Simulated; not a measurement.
# YTlO2: the cost of one run

Method: DFT PBE, scalar-relativistic, plane waves, PAW.

## Step 1: The system as given

The structure is trigonal, space group R-3m (No. 166). Conventional cell: a = 3.512 Å, b = 3.512 Å, c = 19.502 Å, α = 90.00°, β = 90.00°, γ = 120.00°. Y (site symmetry -3m) is surrounded by 6 O at 2.32 Å. Tl (site symmetry -3m) is surrounded by 6 O at 2.94 Å. Around O (site symmetry 3m) lie 3 Y at 2.32 Å and 3 Tl at 2.94 Å.

Coordinates:

```
CELL_PARAMETERS angstrom
1.75623 1.01396 6.50057
-1.75623 1.01396 6.50057
0.00000 -2.02792 6.50057
ATOMIC_POSITIONS crystal
Y 0.50000 0.50000 0.50000
Tl 0.00000 0.00000 0.00000
O 0.77568 0.77568 0.77568
O 0.22432 0.22432 0.22432
```

The structure comes from the Materials Project (structure only).

## Step 2: A random distortion, cell strained

The change: strain xx, yy, zz, yz, xz, xy = +1.1, -3.3, -3.4, -1.0, -1.3, +1.6 %; atoms moved by 0.06 Å root mean square, at most 0.08 Å.

Contents of input.yaml:

```yaml
crystal:
  lattice:
    - [1.7090426298, 0.945869593, 6.2457806522]
    - [-1.8425833813, 0.8900565708, 6.2905645434]
    - [-0.1151058708, -2.0221673593, 6.2972225649]
  atoms:
    - { symbol: "Y", position: [0.4915450289, 0.5044818235, 0.5049269108] }
    - { symbol: Tl, position: [0.0101540177, -0.0089778616, -0.0048066096] }
    - { symbol: O, position: [0.7647753992, 0.7636593729, 0.7926455163] }
    - { symbol: O, position: [0.2335239105, 0.2408350215, 0.20723747] }
basis:
  ecutwfc: 420
kpoints:
  mp_grid: { grid: [9, 9, 9] }
hamiltonian:
  xc: pbe
scf:
  occupations: { method: gaussian, width: 0.02 }
output:
  forces: true
  stress: true
  eigenvalues: true
```

Command:

```console
$ dft run input.yaml --threads 1 --pin off --max-ram 1331MiB --backend cpu --events-out ev --progress --plain --runs-dir out
```

**Question.** How long does this run take on 1 thread of an x86-64 CPU, shared host, and how much memory does it need?

About 68 s, with a peak of 0.75 GiB.
